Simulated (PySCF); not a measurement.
# RuO2⁻: the SCF solver's settings

Aim: find out which solver settings change the answer for RuO2⁻.

Program: PySCF 2.14.0. Level of theory: each script names its method and basis. These are calculated values, not measurements.

3 further runs of the same task are left out: 3 that didn't finish.

## Step 1: The system as given

RuO2⁻: 3 atoms, charge -1, spin multiplicity 2.

Bond lengths: Ru1–O2 1.664 Å, Ru1–O3 1.664 Å. Angles: O2–Ru1–O3 154.9°.

## Step 2: The base run

Contents of input.py:

```python
from pyscf import gto, scf, mp

mol = gto.M(
    atom='Ru 0 0.0862 0; O 0 -0.275 1.6239; O 0 -0.275 -1.6239',
    basis='ano-rcc-vdzp',
    charge=-1,
    spin=1,
    verbose=4,
)
mf = scf.UHF(mol)
mf = mf.sfx2c1e()
mf = mf.newton()
mf.kernel()
mp.MP2(mf, frozen=16).kernel()
mf.dip_moment()
print('orbital energies (hartree):', [e[max(0, n-3):n+3].round(4) for e, n in zip(mf.mo_energy, mol.nelec)])
```

Command:

```bash
$ OMP_NUM_THREADS=1 python input.py
```

The log of this run is left out.

Base result: E(SCF) = -4677.742997 Eh, 5 macro-iterations, E(MP2) − E(SCF) = -0.94871 Eh, ⟨S²⟩ = 0.790.

The dipole of an ion depends on the origin. No search for the lowest state was made; open d or f shells can end in a higher solution.

## Step 3: DIIS space 20

Edit 1 changes DIIS space: default → 20.

input.py, as its differences from that of step 2:

```diff
@@ -11,2 +11,3 @@
 mf = mf.sfx2c1e()
+mf.diis_space = 20
 mf = mf.newton()
```

Command:

```bash
$ OMP_NUM_THREADS=1 python input.py
```

Standard output:

```text
PySCF version 2.14.0

[INPUT] verbose = 4
[INPUT] num. atoms = 3
[INPUT] num. electrons = 61
[INPUT] charge = -1
[INPUT] spin (= nelec alpha-beta = 2S) = 1
[INPUT] symmetry False subgroup None
[INPUT] Mole.unit = angstrom
[INPUT] Symbol           X                Y                Z      unit          X                Y                Z       unit  Magmom
[INPUT]  1 Ru     0.000000000000   0.086200000000   0.000000000000 AA    0.000000000000   0.162894391938   0.000000000000 Bohr   0.0
[INPUT]  2 O      0.000000000000  -0.275000000000   1.623900000000 AA    0.000000000000  -0.519674684255   3.068726253681 Bohr   0.0
[INPUT]  3 O      0.000000000000  -0.275000000000  -1.623900000000 AA    0.000000000000  -0.519674684255  -3.068726253681 Bohr   0.0

nuclear repulsion = 234.366230831291
number of shells = 10
number of NR pGTOs = 304
number of NR cGTOs = 71
basis = ano-rcc-vdzp
ecp = {}

******** <class 'pyscf.soscf.newton_ah.SecondOrdersfX2C1eUHF'> ********
method = SecondOrdersfX2C1eUHF
initial guess = minao
damping factor = 0
level_shift factor = 0
DIIS = <class 'pyscf.scf.diis.CDIIS'>
diis_start_cycle = 1
diis_space = 20
diis_damp = 0
SCF conv_tol = 1e-09
SCF conv_tol_grad = None
SCF max_cycles = 50
direct_scf = True
direct_scf_tol = 1e-13
number electrons alpha = 31  beta = 30

******** <class 'pyscf.x2c.sfx2c1e.SpinFreeX2CHelper'> ********
approx = 1e
xuncontract = 1
******** <class 'pyscf.x2c.sfx2c1e.sfX2C1eUHF'> Newton solver flags ********
SCF tol = 1e-09
conv_tol_grad = None
max. SCF cycles = 50
direct_scf = True
direct_scf_tol = 1e-13
max_cycle_inner = 12
max_stepsize = 0.05
ah_start_tol = 1e+09
ah_level_shift = 0
ah_conv_tol = 1e-12
ah_lindep = 1e-14
ah_start_cycle = 1
ah_max_cycle = 40
ah_grad_trust_region = 2.5
kf_interval = 4
kf_trust_region = 5
canonicalization = True
Set conv_tol_grad to 3.16228e-05
[... the frontier-level lines of each cycle are left out ...]

Initial guess E= -4676.82587695454  |g|= 1.60682
macro= 0  E= -4677.68434181189  delta_E= -0.858465  |g|= 0.326909  3 KF 17 JK
macro= 1  E= -4677.73854388586  delta_E= -0.0542021  |g|= 0.0527291  3 KF 14 JK
macro= 2  E= -4677.74299681802  delta_E= -0.00445293  |g|= 0.000697925  5 KF 20 JK
macro= 3  E= -4677.74299693396  delta_E= -1.15939e-07  |g|= 3.00992e-05  2 KF 12 JK
macro= 4  E= -4677.74299693396  delta_E= 9.09495e-13  |g|= 7.96111e-06  1 KF 2 JK
Canonicalize SCF orbitals
macro X = 5  E=-4677.74299693396  |g|= 7.96111e-06  total 15 KF 71 JK
converged SCF energy = -4677.74299693396  <S^2> = 0.78950449  2S+1 = 2.0391219

******** <class 'pyscf.mp.ump2.UMP2'> ********
nocc = (np.int64(15), np.int64(14)), nmo = (55, 55)
frozen orbitals 16
E(UMP2) = -4678.69170603949  E_corr = -0.948709105535447
E(SCS-UMP2) = -4678.61012650216  E_corr = -0.867129568199218
E_corr(same-spin) = -0.313063105896137
E_corr(oppo-spin) = -0.63564599963931
Dipole moment(X, Y, Z, Debye): -0.00000,  1.16247,  0.00001
orbital energies (hartree): [array([-0.1971, -0.1927, -0.1162,  0.2594,  0.3142,  0.3229]), array([-0.2542, -0.1919, -0.1917,  0.1965,  0.3287,  0.3326])]
```

Wall time 25 s (1 thread of Arm Neoverse N1, shared host).

Outcome: E(SCF) = -4677.742997 Eh (no change), 5 macro-iterations, E(MP2) − E(SCF) = -0.94871 Eh, ⟨S²⟩ = 0.790.

## Step 4: Level shift 1 hartree

Edit 2 changes level shift: none → 1 hartree.

input.py, as its differences from that of step 2:

```diff
@@ -11,2 +11,3 @@
 mf = mf.sfx2c1e()
+mf.level_shift = 1.0
 mf = mf.newton()
```

Command:

```bash
$ OMP_NUM_THREADS=1 python input.py
```

Standard output:

```text
PySCF version 2.14.0

[INPUT] verbose = 4
[INPUT] num. atoms = 3
[INPUT] num. electrons = 61
[INPUT] charge = -1
[INPUT] spin (= nelec alpha-beta = 2S) = 1
[INPUT] symmetry False subgroup None
[INPUT] Mole.unit = angstrom
[INPUT] Symbol           X                Y                Z      unit          X                Y                Z       unit  Magmom
[INPUT]  1 Ru     0.000000000000   0.086200000000   0.000000000000 AA    0.000000000000   0.162894391938   0.000000000000 Bohr   0.0
[INPUT]  2 O      0.000000000000  -0.275000000000   1.623900000000 AA    0.000000000000  -0.519674684255   3.068726253681 Bohr   0.0
[INPUT]  3 O      0.000000000000  -0.275000000000  -1.623900000000 AA    0.000000000000  -0.519674684255  -3.068726253681 Bohr   0.0

nuclear repulsion = 234.366230831291
number of shells = 10
number of NR pGTOs = 304
number of NR cGTOs = 71
basis = ano-rcc-vdzp
ecp = {}

******** <class 'pyscf.soscf.newton_ah.SecondOrdersfX2C1eUHF'> ********
method = SecondOrdersfX2C1eUHF
initial guess = minao
damping factor = 0
level_shift factor = 1.0
DIIS = <class 'pyscf.scf.diis.CDIIS'>
diis_start_cycle = 1
diis_space = 8
diis_damp = 0
SCF conv_tol = 1e-09
SCF conv_tol_grad = None
SCF max_cycles = 50
direct_scf = True
direct_scf_tol = 1e-13
number electrons alpha = 31  beta = 30

******** <class 'pyscf.x2c.sfx2c1e.SpinFreeX2CHelper'> ********
approx = 1e
xuncontract = 1
******** <class 'pyscf.x2c.sfx2c1e.sfX2C1eUHF'> Newton solver flags ********
SCF tol = 1e-09
conv_tol_grad = None
max. SCF cycles = 50
direct_scf = True
direct_scf_tol = 1e-13
max_cycle_inner = 12
max_stepsize = 0.05
ah_start_tol = 1e+09
ah_level_shift = 0
ah_conv_tol = 1e-12
ah_lindep = 1e-14
ah_start_cycle = 1
ah_max_cycle = 40
ah_grad_trust_region = 2.5
kf_interval = 4
kf_trust_region = 5
canonicalization = True
Set conv_tol_grad to 3.16228e-05
[... the frontier-level lines of each cycle are left out ...]

Initial guess E= -4676.82587695454  |g|= 1.60682
macro= 0  E= -4677.68434181189  delta_E= -0.858465  |g|= 0.326909  3 KF 17 JK
macro= 1  E= -4677.73854388586  delta_E= -0.0542021  |g|= 0.0527291  3 KF 14 JK
macro= 2  E= -4677.74299681802  delta_E= -0.00445293  |g|= 0.000697925  5 KF 20 JK
macro= 3  E= -4677.74299693396  delta_E= -1.15939e-07  |g|= 3.00992e-05  2 KF 12 JK
macro= 4  E= -4677.74299693396  delta_E= 9.09495e-13  |g|= 7.96111e-06  1 KF 2 JK
Canonicalize SCF orbitals
macro X = 5  E=-4677.74299693396  |g|= 7.96111e-06  total 15 KF 71 JK
converged SCF energy = -4677.74299693396  <S^2> = 0.78950449  2S+1 = 2.0391219

******** <class 'pyscf.mp.ump2.UMP2'> ********
nocc = (np.int64(15), np.int64(14)), nmo = (55, 55)
frozen orbitals 16
E(UMP2) = -4678.69170603949  E_corr = -0.948709105535447
E(SCS-UMP2) = -4678.61012650216  E_corr = -0.867129568199218
E_corr(same-spin) = -0.313063105896137
E_corr(oppo-spin) = -0.63564599963931
Dipole moment(X, Y, Z, Debye): -0.00000,  1.16247,  0.00001
orbital energies (hartree): [array([-0.1971, -0.1927, -0.1162,  0.2594,  0.3142,  0.3229]), array([-0.2542, -0.1919, -0.1917,  0.1965,  0.3287,  0.3326])]
```

Wall time 25 s (1 thread of Arm Neoverse N1, shared host).

Outcome: E(SCF) = -4677.742997 Eh (no change), 5 macro-iterations, E(MP2) − E(SCF) = -0.94871 Eh, ⟨S²⟩ = 0.790.

## Step 5: Second-order solver off

Edit 3 changes second-order solver: on → off.

input.py, as its differences from that of step 2:

```diff
@@ -11,3 +11,2 @@
 mf = mf.sfx2c1e()
-mf = mf.newton()
 mf.kernel()
```

Command:

```bash
$ OMP_NUM_THREADS=1 python input.py
```

Standard output:

```text
PySCF version 2.14.0

[INPUT] verbose = 4
[INPUT] num. atoms = 3
[INPUT] num. electrons = 61
[INPUT] charge = -1
[INPUT] spin (= nelec alpha-beta = 2S) = 1
[INPUT] symmetry False subgroup None
[INPUT] Mole.unit = angstrom
[INPUT] Symbol           X                Y                Z      unit          X                Y                Z       unit  Magmom
[INPUT]  1 Ru     0.000000000000   0.086200000000   0.000000000000 AA    0.000000000000   0.162894391938   0.000000000000 Bohr   0.0
[INPUT]  2 O      0.000000000000  -0.275000000000   1.623900000000 AA    0.000000000000  -0.519674684255   3.068726253681 Bohr   0.0
[INPUT]  3 O      0.000000000000  -0.275000000000  -1.623900000000 AA    0.000000000000  -0.519674684255  -3.068726253681 Bohr   0.0

nuclear repulsion = 234.366230831291
number of shells = 10
number of NR pGTOs = 304
number of NR cGTOs = 71
basis = ano-rcc-vdzp
ecp = {}

******** <class 'pyscf.x2c.sfx2c1e.sfX2C1eUHF'> ********
method = sfX2C1eUHF
initial guess = minao
damping factor = 0
level_shift factor = 0
DIIS = <class 'pyscf.scf.diis.CDIIS'>
diis_start_cycle = 1
diis_space = 8
diis_damp = 0
SCF conv_tol = 1e-09
SCF conv_tol_grad = None
SCF max_cycles = 50
direct_scf = True
direct_scf_tol = 1e-13
number electrons alpha = 31  beta = 30

******** <class 'pyscf.x2c.sfx2c1e.SpinFreeX2CHelper'> ********
approx = 1e
xuncontract = 1
Set gradient conv threshold to 3.16228e-05
init E= -4677.15885182605
[... the frontier-level lines of each cycle are left out ...]

cycle= 1 E= -4676.82587695454  delta_E= 0.333  |g|= 1.61  |ddm|= 2.63
cycle= 2 E= -4675.09876369985  delta_E= 1.73  |g|=  2.8  |ddm|= 2.47
cycle= 3 E= -4677.72774516859  delta_E= -2.63  |g|= 0.101  |ddm|= 1.62
cycle= 4 E= -4677.73860248469  delta_E= -0.0109  |g|= 0.0365  |ddm|= 0.172
cycle= 5 E= -4677.74112853742  delta_E= -0.00253  |g|= 0.0221  |ddm|= 0.0918
cycle= 6 E= -4677.74223223165  delta_E= -0.0011  |g|= 0.0112  |ddm|= 0.0685
cycle= 7 E= -4677.74265156932  delta_E= -0.000419  |g|= 0.00614  |ddm|= 0.0507
cycle= 8 E= -4677.7427853927  delta_E= -0.000134  |g|= 0.00434  |ddm|= 0.026
cycle= 9 E= -4677.74285334056  delta_E= -6.79e-05  |g|= 0.00343  |ddm|= 0.0147
cycle= 10 E= -4677.74294299331  delta_E= -8.97e-05  |g|= 0.00217  |ddm|= 0.0262
cycle= 11 E= -4677.74299068148  delta_E= -4.77e-05  |g|= 0.00102  |ddm|= 0.0282
cycle= 12 E= -4677.74299536953  delta_E= -4.69e-06  |g|= 0.00061  |ddm|= 0.00767
cycle= 13 E= -4677.74299627837  delta_E= -9.09e-07  |g|= 0.000241  |ddm|= 0.003
cycle= 14 E= -4677.74299654998  delta_E= -2.72e-07  |g|= 0.000143  |ddm|= 0.00156
cycle= 15 E= -4677.74299665542  delta_E= -1.05e-07  |g|= 0.000111  |ddm|= 0.000721
cycle= 16 E= -4677.7429967373  delta_E= -8.19e-08  |g|= 9.27e-05  |ddm|= 0.000663
cycle= 17 E= -4677.74299682203  delta_E= -8.47e-08  |g|= 6.99e-05  |ddm|= 0.000868
cycle= 18 E= -4677.74299689121  delta_E= -6.92e-08  |g|= 4.53e-05  |ddm|= 0.00108
cycle= 19 E= -4677.74299691555  delta_E= -2.43e-08  |g|= 3.24e-05  |ddm|= 0.000619
cycle= 20 E= -4677.74299692575  delta_E= -1.02e-08  |g|= 2.47e-05  |ddm|= 0.000369
cycle= 21 E= -4677.74299693042  delta_E= -4.67e-09  |g|= 1.85e-05  |ddm|= 0.000248
cycle= 22 E= -4677.74299693271  delta_E= -2.29e-09  |g|= 1.24e-05  |ddm|= 0.000211
cycle= 23 E= -4677.74299693343  delta_E= -7.19e-10  |g|= 7.3e-06  |ddm|= 9.78e-05
Extra cycle  E= -4677.74299693354  delta_E= -1.15e-10  |g|= 6.39e-06  |ddm|= 1.41e-05
converged SCF energy = -4677.74299693354  <S^2> = 0.78947172  2S+1 = 2.0390897

******** <class 'pyscf.mp.ump2.UMP2'> ********
nocc = (np.int64(15), np.int64(14)), nmo = (55, 55)
frozen orbitals 16
E(UMP2) = -4678.69170863766  E_corr = -0.948711704118594
E(SCS-UMP2) = -4678.61012958503  E_corr = -0.867132651489846
E_corr(same-spin) = -0.313063146291308
E_corr(oppo-spin) = -0.635648557827286
Dipole moment(X, Y, Z, Debye): -0.00000,  1.16249, -0.00000
orbital energies (hartree): [array([-0.1971, -0.1927, -0.1162,  0.2594,  0.3142,  0.3229]), array([-0.2541, -0.1919, -0.1917,  0.1965,  0.3287,  0.3326])]
```

Run time: 23 s. Hardware: 1 thread of Arm Neoverse N1, shared host.

Result: E(SCF) = -4677.742997 Eh (no change), E(MP2) − E(SCF) = -0.94871 Eh, ⟨S²⟩ = 0.789.

## Step 6: Side by side

```csv
run,E(SCF) (hartree),from base (eV),cycles,"gap, α spin (eV)",after the SCF
base,-4677.742997,0,5 macro,10.22,"MP2 correlation -25.816 eV, core frozen"
DIIS space 20,-4677.742997,0.0000,5 macro,10.22,"MP2 correlation -25.816 eV, core frozen"
level shift 1 hartree,-4677.742997,0.0000,5 macro,10.22,"MP2 correlation -25.816 eV, core frozen"
second-order solver off,-4677.742997,0.0000,23,10.22,"MP2 correlation -25.816 eV, core frozen"
```

Wall time on 1 thread of Arm Neoverse N1, shared host, start-up included: base 24 s; DIIS space 20 25 s; level shift 1 hartree 25 s; second-order solver off 23 s.

Distance from each run's final energy (log10 hartree) by cycle:

```csv
run,cycle 1,cycle 2,cycle 3,cycle 5,cycle 8,cycle 12
base,-1.2,-2.4,-6.9,< -11,done,done
DIIS space 20,-1.2,-2.4,-6.9,< -11,done,done
level shift 1 hartree,-1.2,-2.4,-6.9,< -11,done,done
second-order solver off,0.0,0.4,-1.8,-2.7,-3.7,-5.8
```

In words: With DIIS space 20 or level shift 1 hartree or second-order solver off the SCF ends at the base energy. The cycles with DIIS space 20 or level shift 1 hartree repeat those of the base digit for digit, so the setting never acted.
